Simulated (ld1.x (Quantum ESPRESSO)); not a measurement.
# Barium: generating and testing a TM potential

Task: generate the file, and judge it by its errors in other configurations, its logarithmic derivatives, its ghosts and its cutoff.

The numbers are computed with ld1.x (Quantum ESPRESSO) 7.5 (LDA (PW92), scalar-relativistic, spin-unpolarised reference atom).

### Step 1. Starting point

The settings as typed:

```
element                 : barium (Ba, Z = 56)
type                    : norm-conserving Troullier–Martins (Kleinman–Bylander form)
frozen core             : [Xe]
valence charge          : 2
reference configuration : 5d0 6s1 6p0 (charge +1)
partial waves           : 6s (bound): rc 3.65 bohr; 5d (bound, empty): rc 3.90 bohr; 6p (bound, empty): rc 3.40 bohr
local potential         : the p channel
core correction         : not asked for
```

An earlier all-electron run gives the scale for the radii.

All-electron outer shells of the reference configuration (LDA (PW92), scalar-relativistic, ld1.x):

| shell | level (eV) | outermost node (bohr) | outermost maximum (bohr) |
| --- | --- | --- | --- |
| 5p | -24.49 | 0.86 | 1.67 |
| 6s | -7.82 | 1.95 | 3.81 |
| 5d | -7.26 | 1.00 | 2.43 |
| 6p | -5.12 | 2.31 | 4.77 |
| 4f | -4.10 | – | 0.83 |

### Step 2. Generating the potential

Ba.in reads:

```
 &input
   title='Ba', zed=56., rel=1, dft='PW', iswitch=3,
   config='[Xe] 5d0 6s1 6p0',
   nld=3, rlderiv=4.25, eminld=-3.0, emaxld=5.0, deld=0.02
 /
 &inputp
   pseudotype=2, tm=.true., lloc=1,
   nlcc=.false.,
   file_pseudopw='Ba.UPF', file_wfcaegen='ae.wfc', file_wfcncgen='nc.wfc', file_beta='beta', file_chi='chi'
 /
3
6S  1  0   1.00   0.00  3.65  3.65  0.0
5D  3  2   0.00   0.00  3.90  3.90  0.0
6P  2  1   0.00   0.00  3.40  3.40  0.0
 &test
   configts(1)='5d0 6s1 6p0'
 /
```

Command:

```console
$ ld1.x < Ba.in > Ba.out
```

What the program wrote to Ba.out (without the banner and most projector matrices):

```text
     Program LD1 v.7.5
     --------------------------- All-electron run ----------------------------

     Ba
     scalar relativistic calculation

     atomic number is 56.00
     dft =PW   lsd =0 sic =0 latt =0  beta=0.20 tr2=1.0E-14
     Exchange-correlation= PW
                           (   1   4   0   0   0   0   0)
     mesh =1251 r(mesh) =  99.44933 a.u. xmin = -7.00 dx = 0.01250
     1 Ry =  13.60569312 eV, c = 137.03599908

     n l     nl                  e(Ry)          e(Ha)          e(eV)
     1 0     1S 1( 2.00)     -2736.1107     -1368.0553    -37226.6820
     2 0     2S 1( 2.00)      -432.9072      -216.4536     -5890.0020
     2 1     2P 1( 6.00)      -388.4389      -194.2194     -5284.9798
     3 0     3S 1( 2.00)       -91.6821       -45.8411     -1247.3985
     3 1     3P 1( 6.00)       -77.4247       -38.7124     -1053.4170
     4 0     4S 1( 2.00)       -18.3058        -9.1529      -249.0636
     4 1     4P 1( 6.00)       -13.7018        -6.8509      -186.4230
     3 2     3D 1(10.00)       -56.6609       -28.3305      -770.9112
     5 0     5S 1( 2.00)        -2.9065        -1.4532       -39.5447
     5 1     5P 1( 6.00)        -1.8003        -0.9001       -24.4937
     4 2     4D 1(10.00)        -7.0157        -3.5079       -95.4538
     5 2     5D 1( 0.00)        -0.5333        -0.2667        -7.2562
     6 0     6S 1( 1.00)        -0.5748        -0.2874        -7.8207
     6 1     6P 1( 0.00)        -0.3763        -0.1881        -5.1197

     final scf error:  4.9E-15 reached in  19 iterations

     Etot =  -16258.214314 Ry,   -8129.107157 Ha, -221204.274680 eV

     Ekin =   17159.613872 Ry,    8579.806936 Ha,  233468.440453 eV
     Encl =  -39329.388136 Ry,  -19664.694068 Ha, -535103.585687 eV
     Eh   =    6293.620733 Ry,    3146.810367 Ha,   85629.072331 eV
     Exc  =    -382.060784 Ry,    -191.030392 Ha,   -5198.201776 eV

     normalization and overlap integrals

     s(1S/1S) =  1.000000  <r> =   0.0256  <r2> =    0.0009  r(max) =   0.0164
     s(2S/2S) =  1.000000  <r> =   0.1098  <r2> =    0.0142  r(max) =   0.0930
     s(2P/2P) =  1.000000  <r> =   0.0962  <r2> =    0.0113  r(max) =   0.0742
     s(3S/3S) =  1.000000  <r> =   0.2924  <r2> =    0.0977  r(max) =   0.2657
     s(3P/3P) =  1.000000  <r> =   0.2903  <r2> =    0.0977  r(max) =   0.2624
     s(4S/4S) =  1.000000  <r> =   0.6742  <r2> =    0.5132  r(max) =   0.6217
     s(4P/4P) =  1.000000  <r> =   0.7160  <r2> =    0.5833  r(max) =   0.6535
     s(3D/3D) =  1.000000  <r> =   0.2667  <r2> =    0.0840  r(max) =   0.2148
     s(5S/5S) =  1.000000  <r> =   1.6329  <r2> =    2.9993  r(max) =   1.4728
     s(5P/5P) =  1.000000  <r> =   1.9113  <r2> =    4.1455  r(max) =   1.6689
     s(4D/4D) =  1.000000  <r> =   0.8009  <r2> =    0.7456  r(max) =   0.6957
     s(5D/5D) =  1.000000  <r> =   3.0988  <r2> =   11.2916  r(max) =   2.4282
     s(6S/6S) =  1.000000  <r> =   4.2717  <r2> =   20.4232  r(max) =   3.8082
     s(6P/6P) =  1.000000  <r> =   5.3036  <r2> =   31.4811  r(max) =   4.7691

     ------------------------ End of All-electron run ------------------------

     --------------------- Generating NC pseudopotential ---------------------

      Generating local pot.: lloc=1, matching radius rcloc =   3.4000

      Wfc   6S  rcut= 3.668  Using Troullier-Martins method

      Wfc   5D  rcut= 3.856  Using Troullier-Martins method

     ------------------- End of pseudopotential generation -------------------

     [... the all-electron block is printed once more ...]


     Computing logarithmic derivative in   4.23515
     Computing logarithmic derivative in   4.23515
     Computing the partial wave expansion
     R is outside the sphere for l=    0 j= 0.00
       no projector for channel:   1
     R is outside the sphere for l=    2 j= 0.00

     ---------------------- Testing the pseudopotential ----------------------

     Ba
     scalar relativistic calculation

     atomic number is 56.00   valence charge is  2.00
     dft =PW   lsd =0 sic =0 latt =0  beta=0.20 tr2=1.0E-14
     mesh =1251 r(mesh) =  99.44933 xmin = -7.00 dx = 0.01250

     n l     nl             e AE (Ry)        e PS (Ry)    De AE-PS (Ry)
     3 2     5D   1( 0.00)       -0.53332       -0.53332        0.00000
     1 0     6S   1( 1.00)       -0.57481       -0.57481        0.00000
     2 1     6P   1( 0.00)       -0.37629       -0.37629       -0.00000

     eps = 3.0E-18  iter =  4

     Etot =  -16258.214314 Ry,   -8129.107157 Ha, -221204.274680 eV
     Etotps =    -0.725415 Ry,      -0.362707 Ha,      -9.869769 eV

     Ekin =       0.162564 Ry,       0.081282 Ha,       2.211793 eV
     Encl =      -0.683186 Ry,      -0.341593 Ha,      -9.295215 eV
     Ehrt =       0.209587 Ry,       0.104794 Ha,       2.851581 eV
     Ecxc =      -0.197391 Ry,      -0.098695 Ha,      -2.685640 eV
     Epseu=      -0.216989 Ry,      -0.108495 Ha,      -2.952289 eV

     ---------------------- End of pseudopotential test ----------------------
```

Run time: 1.9 s. Hardware: 1 thread of Neoverse-V1, shared host. (Generation and the later configuration tests together.)

All-electron and pseudo partial waves u(r) = r·R(r), from the program's wave files:

| r (bohr) | 6p AE | 6p PS | 5d AE | 5d PS |
| --- | --- | --- | --- | --- |
| 0.195 | -0.0947 | 0.0148 | 0.1576 | 0.0018 |
| 0.390 | 0.0632 | 0.0542 | -0.1179 | 0.0137 |
| 0.585 | 0.1423 | 0.1050 | -0.2617 | 0.0437 |
| 0.780 | 0.0427 | 0.1510 | -0.1871 | 0.0955 |
| 0.975 | -0.0954 | 0.1793 | -0.0200 | 0.1678 |
| 1.170 | -0.1965 | 0.1861 | 0.1566 | 0.2548 |
| 1.365 | -0.2426 | 0.1761 | 0.3082 | 0.3470 |
| 1.560 | -0.2401 | 0.1585 | 0.4253 | 0.4344 |
| 1.755 | -0.2019 | 0.1416 | 0.5087 | 0.5082 |
| 1.950 | -0.1408 | 0.1305 | 0.5631 | 0.5631 |
| 2.145 | -0.0672 | 0.1282 | 0.5942 | 0.5973 |
| 2.340 | 0.0113 | 0.1366 | 0.6071 | 0.6123 |
| 2.535 | 0.0893 | 0.1574 | 0.6063 | 0.6116 |
| 2.730 | 0.1633 | 0.1918 | 0.5954 | 0.5995 |
| 2.925 | 0.2311 | 0.2387 | 0.5774 | 0.5798 |
| 3.120 | 0.2915 | 0.2923 | 0.5544 | 0.5554 |
| 3.315 | 0.3440 | 0.3440 | 0.5281 | 0.5284 |
| 3.510 | 0.3884 | 0.3884 | 0.4999 | 0.4999 |
| 3.705 | 0.4249 | 0.4249 | 0.4707 | 0.4707 |
| 3.900 | 0.4540 | 0.4540 | 0.4411 | 0.4411 |
| 4.095 | 0.4759 | 0.4759 | 0.4117 | 0.4117 |
| 4.290 | 0.4914 | 0.4914 | 0.3829 | 0.3829 |
| 4.485 | 0.5010 | 0.5010 | 0.3549 | 0.3549 |
| 4.680 | 0.5052 | 0.5052 | 0.3280 | 0.3280 |
| 4.875 | 0.5048 | 0.5048 | 0.3022 | 0.3022 |
| 5.070 | 0.5002 | 0.5002 | 0.2777 | 0.2777 |

### Step 3. Transferability test

Ba.test.in reads:

```
 &input
   title='Ba', zed=56., rel=1, dft='PW', iswitch=2,
   config='[Xe] 5d0 6s1 6p0'
 /
 &test
   file_pseudo='Ba.UPF', nconf=10,
   configts(1)='5d0 6s1 6p0',
   configts(2)='5d0 6s2 6p0',
   configts(3)='5d0 6s1.5 6p0',
   configts(4)='5d0 6s1 6p1',
   configts(5)='5d1 6s1 6p0',
   configts(6)='5d1 6s0 6p0',
   configts(7)='5d0 6s0 6p1',
   configts(8)='5d0.5 6s1.5 6p0',
   configts(9)='5d0 6s1 6p0', lsdts(9)=1,
   configts(10)='5d0 6s1.5 6p0', lsdts(10)=1
 /
```

Command:

```console
$ ld1.x < Ba.test.in > Ba.test.out
```

Ba.test.out, the pseudopotential blocks:

```text
     ---------------------- Testing the pseudopotential ----------------------

     Ba
     scalar relativistic calculation

     atomic number is 56.00   valence charge is  2.00
     dft =PW   lsd =0 sic =0 latt =0  beta=0.20 tr2=1.0E-14
     mesh =1251 r(mesh) =  99.44933 xmin = -7.00 dx = 0.01250

     n l     nl             e AE (Ry)        e PS (Ry)    De AE-PS (Ry)
     3 2     5D   1( 0.00)       -0.53332       -0.53332        0.00000
     1 0     6S   1( 1.00)       -0.57481       -0.57481        0.00000
     2 1     6P   1( 0.00)       -0.37629       -0.37629       -0.00000

     eps = 3.7E-18  iter =  4

     Etot =  -16258.214314 Ry,   -8129.107157 Ha, -221204.274680 eV
     Etotps =    -0.725415 Ry,      -0.362707 Ha,      -9.869769 eV

     Ekin =       0.162564 Ry,       0.081282 Ha,       2.211793 eV
     Encl =      -0.683186 Ry,      -0.341593 Ha,      -9.295215 eV
     Ehrt =       0.209587 Ry,       0.104794 Ha,       2.851581 eV
     Ecxc =      -0.197391 Ry,      -0.098695 Ha,      -2.685640 eV
     Epseu=      -0.216989 Ry,      -0.108495 Ha,      -2.952289 eV

     ---------------------- End of pseudopotential test ----------------------

     ---------------------- Testing the pseudopotential ----------------------

     Ba
     [...]
     n l     nl             e AE (Ry)        e PS (Ry)    De AE-PS (Ry)
     3 2     5D   1( 0.00)       -0.15681       -0.16704        0.01023  !
     1 0     6S   1( 2.00)       -0.24604       -0.24993        0.00390
     2 1     6P   1( 0.00)       -0.09405       -0.09484        0.00079

     eps = 2.5E-15  iter =  7

     Etot =  -16258.621398 Ry,   -8129.310699 Ha, -221209.813345 eV
     Etotps =    -1.135710 Ry,      -0.567855 Ha,     -15.452115 eV
     dEtot_ae =      -0.407084 Ry
     dEtot_ps =      -0.410295 Ry,   Delta E=       0.003210 Ry

     [...]
     ---------------------- End of pseudopotential test ----------------------

     ---------------------- Testing the pseudopotential ----------------------

     Ba
     [...]
     n l     nl             e AE (Ry)        e PS (Ry)    De AE-PS (Ry)
     3 2     5D   1( 0.00)       -0.33700       -0.34555        0.00855  !
     1 0     6S   1( 1.50)       -0.40546       -0.40923        0.00376
     2 1     6P   1( 0.00)       -0.22984       -0.23095        0.00111

     eps = 1.1E-16  iter =  7

     Etot =  -16258.459034 Ry,   -8129.229517 Ha, -221207.604269 eV
     Etotps =    -0.971320 Ry,      -0.485660 Ha,     -13.215483 eV
     dEtot_ae =      -0.244720 Ry
     dEtot_ps =      -0.245905 Ry,   Delta E=       0.001185 Ry

     [...]
     ---------------------- End of pseudopotential test ----------------------

     ---------------------- Testing the pseudopotential ----------------------

     Ba
     [...]
     n l     nl             e AE (Ry)        e PS (Ry)    De AE-PS (Ry)
     3 2     5D   1( 0.00)       -0.21874       -0.22005        0.00131
     1 0     6S   1( 1.00)       -0.29108       -0.29210        0.00102
     2 1     6P   1( 1.00)       -0.13078       -0.13257        0.00179

     eps = 5.3E-16  iter = 14

     Etot =  -16258.465521 Ry,   -8129.232761 Ha, -221207.692532 eV
     Etotps =    -0.978239 Ry,      -0.489120 Ha,     -13.309625 eV
     dEtot_ae =      -0.251208 Ry
     dEtot_ps =      -0.252825 Ry,   Delta E=       0.001617 Ry

     [...]
     ---------------------- End of pseudopotential test ----------------------

     ---------------------- Testing the pseudopotential ----------------------

     Ba
     [...]
     n l     nl             e AE (Ry)        e PS (Ry)    De AE-PS (Ry)
     3 2     5D   1( 1.00)       -0.10801       -0.12774        0.01973  !
     1 0     6S   1( 1.00)       -0.21590       -0.21159       -0.00431
     2 1     6P   1( 0.00)       -0.07846       -0.07301       -0.00545  !

     eps = 7.0E-15  iter = 17

     Etot =  -16258.522161 Ry,   -8129.261080 Ha, -221208.463154 eV
     Etotps =    -1.055315 Ry,      -0.527658 Ha,     -14.358295 eV
     dEtot_ae =      -0.307847 Ry
     dEtot_ps =      -0.329901 Ry,   Delta E=       0.022053 Ry

     [...]
     ---------------------- End of pseudopotential test ----------------------

     ---------------------- Testing the pseudopotential ----------------------

     Ba
     [...]
     n l     nl             e AE (Ry)        e PS (Ry)    De AE-PS (Ry)
     3 2     5D   1( 1.00)       -0.44718       -0.48000        0.03282  !
     1 0     6S   1( 0.00)       -0.51137       -0.50375       -0.00762  !
     2 1     6P   1( 0.00)       -0.32414       -0.31289       -0.01125  !

     eps = 3.5E-15  iter =  8

     Etot =  -16258.160709 Ry,   -8129.080354 Ha, -221203.545347 eV
     Etotps =    -0.697807 Ry,      -0.348903 Ha,      -9.494145 eV
     dEtot_ae =       0.053605 Ry
     dEtot_ps =       0.027608 Ry,   Delta E=       0.025997 Ry

     [...]
     ---------------------- End of pseudopotential test ----------------------

     ---------------------- Testing the pseudopotential ----------------------

     Ba
     [...]
     n l     nl             e AE (Ry)        e PS (Ry)    De AE-PS (Ry)
     3 2     5D   1( 0.00)       -0.59094       -0.53975       -0.05119  !
     1 0     6S   1( 0.00)       -0.61645       -0.58411       -0.03234  !
     2 1     6P   1( 1.00)       -0.41646       -0.40970       -0.00677  !

     eps = 2.6E-15  iter = 25

     Etot =  -16258.015489 Ry,   -8129.007744 Ha, -221201.569527 eV
     Etotps =    -0.537448 Ry,      -0.268724 Ha,      -7.312350 eV
     dEtot_ae =       0.198825 Ry
     dEtot_ps =       0.187967 Ry,   Delta E=       0.010858 Ry

     [...]
     ---------------------- End of pseudopotential test ----------------------

     ---------------------- Testing the pseudopotential ----------------------

     Ba
     [...]
     n l     nl             e AE (Ry)        e PS (Ry)    De AE-PS (Ry)
     3 2     5D   1( 0.50)       -0.12977       -0.15197        0.02219  !
     1 0     6S   1( 1.50)       -0.22955       -0.23103        0.00147
     2 1     6P   1( 0.00)       -0.08524       -0.08362       -0.00162

     eps = 8.3E-15  iter = 10

     Etot =  -16258.574111 Ry,   -8129.287055 Ha, -221209.169969 eV
     Etotps =    -1.095881 Ry,      -0.547941 Ha,     -14.910224 eV
     dEtot_ae =      -0.359797 Ry
     dEtot_ps =      -0.370467 Ry,   Delta E=       0.010669 Ry

     [...]
     ---------------------- End of pseudopotential test ----------------------

     ---------------------- Testing the pseudopotential ----------------------

     Ba
     [...]
     n l     nl             e AE (Ry)        e PS (Ry)    De AE-PS (Ry)
     3 2     5D   1( 0.00)       -0.54495       -0.55907        0.01411  !
     1 0     6S   1( 1.00)       -0.59265       -0.59804        0.00538  !
     2 1     6P   1( 0.00)       -0.39083       -0.39230        0.00147
     3 2     5D   2( 0.00)       -0.51419       -0.45422       -0.05997  !
     1 0     6S   2( 0.00)       -0.54513       -0.50441       -0.04072  !
     2 1     6P   2( 0.00)       -0.34973       -0.12290       -0.22683  !

     eps = 1.4E-15  iter = 11

     Etot =  -16258.225694 Ry,   -8129.112847 Ha, -221204.429512 eV
     Etotps =    -0.742093 Ry,      -0.371047 Ha,     -10.096692 eV
     dEtot_ae =      -0.011380 Ry
     dEtot_ps =      -0.016679 Ry,   Delta E=       0.005299 Ry

     [...]
     ---------------------- End of pseudopotential test ----------------------

     ---------------------- Testing the pseudopotential ----------------------

     Ba
     [...]
     n l     nl             e AE (Ry)        e PS (Ry)    De AE-PS (Ry)
     3 2     5D   1( 0.00)       -0.34277       -0.35768        0.01491  !
     1 0     6S   1( 1.00)       -0.41375       -0.42009        0.00634  !
     2 1     6P   1( 0.00)       -0.23633       -0.23828        0.00195
     3 2     5D   2( 0.00)       -0.32988       -0.33002        0.00014
     1 0     6S   2( 0.50)       -0.39549       -0.39548       -0.00001
     2 1     6P   2( 0.00)       -0.22190       -0.22158       -0.00032

     eps = 8.8E-17  iter =  8

     Etot =  -16258.461302 Ry,   -8129.230651 Ha, -221207.635132 eV
     Etotps =    -0.974372 Ry,      -0.487186 Ha,     -13.257008 eV
     dEtot_ae =      -0.246989 Ry
     dEtot_ps =      -0.248957 Ry,   Delta E=       0.001969 Ry

     [...]
     ---------------------- End of pseudopotential test ----------------------
```

Excitation and ionisation energies from 5d0 6s1 6p0, with the error of the potential. Spin-polarised rows fill open shells by Hund's rule and count from the unpolarised reference.

| valence configuration | charge | ΔE all-electron (eV) | error AE − PS (meV) |
| --- | --- | --- | --- |
| 5d0 6s2 6p0 | 0 | -5.539 | +44 |
| 5d0 6s1.5 6p0 | +0.5 | -3.330 | +16 |
| 5d0 6s1 6p1 | 0 | -3.418 | +22 |
| 5d1 6s1 6p0 | 0 | -4.188 | +300 |
| 5d1 6s0 6p0 | +1 | 0.729 | +354 |
| 5d0 6s0 6p1 | +1 | 2.705 | +148 |
| 5d0.5 6s1.5 6p0 | 0 | -4.895 | +145 |
| 5d0 6s1 6p0 (spin-polarised) | +1 | -0.155 | +72 |
| 5d0 6s1.5 6p0 (spin-polarised) | +0.5 | -3.360 | +27 |

### Step 4. Scattering by logarithmic derivatives

Taken from the files of the generation run. The phase is arctan(r·u′/u) with u = r·R, unwrapped, with energies in Ry. A pole is an energy at which the radial function vanishes at the test radius. The pseudo phase is shifted by a multiple of π to meet the all-electron one at the reference energy. Levels narrower than the energy grid can be missing from the poles. The last column is the largest difference on the grid between −1 and +1 Ry.

```tsv
channel	radius (bohr)	reference (Ry)	poles AE	poles PS	window around the reference with phases within 0.05 rad (Ry)	largest difference near zero (rad)
s	4.24	-0.57	-2.91, 0.26, 3.89	0.24, 3.15	-2.9 to 1.1	0.020
p	4.24	-0.38	-1.77, 0.92, 4.73	-0.05, 1.70	-1.5 to -0.3	3.008
d	4.24	-0.53	-0.30, 2.19	-0.29, 3.12	below 0.1	1.232
```

Phases (rad) along the scan:

| E (Ry) | p AE | p PS | s AE | s PS |
| --- | --- | --- | --- | --- |
| -3.00 | 1.412 | -1.727 | 1.392 | -1.732 |
| -2.52 | 1.388 | -1.746 | -1.750 | -1.754 |
| -2.04 | 1.331 | -1.773 | -1.786 | -1.789 |
| -1.56 | -1.765 | -1.816 | -1.851 | -1.854 |
| -1.08 | -1.871 | -1.900 | -2.031 | -2.034 |
| -0.60 | -2.126 | -2.144 | -3.472 | -3.472 |
| -0.12 | -3.773 | -4.223 | -4.566 | -4.570 |
| 0.36 | -4.541 | -7.386 | -4.737 | -4.745 |
| 0.84 | -4.696 | -7.705 | -4.840 | -4.860 |
| 1.32 | -4.783 | -7.806 | -4.998 | -5.092 |
| 1.80 | -4.881 | -7.865 | -5.821 | -6.924 |
| 2.28 | -5.132 | -7.915 | -7.488 | -7.663 |
| 2.76 | -6.967 | -7.978 | -7.714 | -7.794 |
| 3.24 | -7.632 | -8.118 | -7.794 | -7.867 |
| 3.72 | -7.756 | -9.487 | -7.840 | -7.950 |
| 4.20 | -7.813 | -10.795 | -7.877 | -8.243 |
| 4.68 | -7.851 | -10.932 | -7.914 | -10.671 |

### Step 5. Plane-wave convergence, by spherical Bessel functions

A separate test, outside the generator: the pseudo-atom's Hamiltonian at the reference potential is diagonalised in spherical Bessel functions j_l(qr) that vanish at 20 bohr, with q² up to the cutoff.

All-electron valence levels (Ry): 6s -0.5748, 5d -0.5333, 6p -0.3763. The lowest levels of each channel (Ry) by cutoff; the last column sums, over occupied levels, occupation times the distance from the level at 400 Ry. A positive value at high cutoff is not a bound level.

| cutoff (Ry) | s #1 | s #2 | d #1 | p #1 | f #1 | Σ f·Δε (mRy) |
| --- | --- | --- | --- | --- | --- | --- |
| 6 | -3.5565 | -0.5740 | -0.4994 | -0.3645 | -0.0865 | 0.8 |
| 8 | -3.9184 | -0.5747 | -0.5291 | -0.3694 | -0.0865 | 0.1 |
| 10 | -3.9914 | -0.5747 | -0.5327 | -0.3724 | -0.0865 | 0.1 |
| 400 | -4.0719 | -0.5748 | -0.5333 | -0.3763 | -0.0866 | 0.0 |

The sum stays within 10 mRy from 6 Ry or less and within 1 mRy from 6 Ry or less. The sum leaves out empty levels, which can need more. Ghost test: ghost state, bound below the all-electron valence or empty levels of the same l: s at -55.4 eV.

### Step 6. What came out

| quantity | value |
| --- | --- |
| cutoffs for 10 and 1 mRy, occupied levels | 6 Ry or less and 6 Ry or less |
| bound ghosts | s at -55.40 eV |
| largest test error (AE − PS), unpolarised tests | +354 meV, for 5d1 6s0 6p0 |
| largest phase difference near zero energy, channels read | 3.008 rad |

**Reading.** It has a bound ghost (s), a state that the atom doesn't have, and that rules the file out. By total energies transferability is poor: the largest error is 354 meV on 0.7 eV, for 5d1 6s0 6p0. It counts as soft on the atom at that tolerance, with 6 Ry or less needed at the looser tolerance. That counts occupied waves only; other projectors can need more. Near zero energy the largest phase difference among the channels read is 3.01 rad, in the p channel. A step near π is an extra or missing state, not a misfit of shape. The pseudo curves have a pole with no partner nearby in the atom's: p at -0.05 Ry. All of this concerns the isolated atom, not yet a solid.
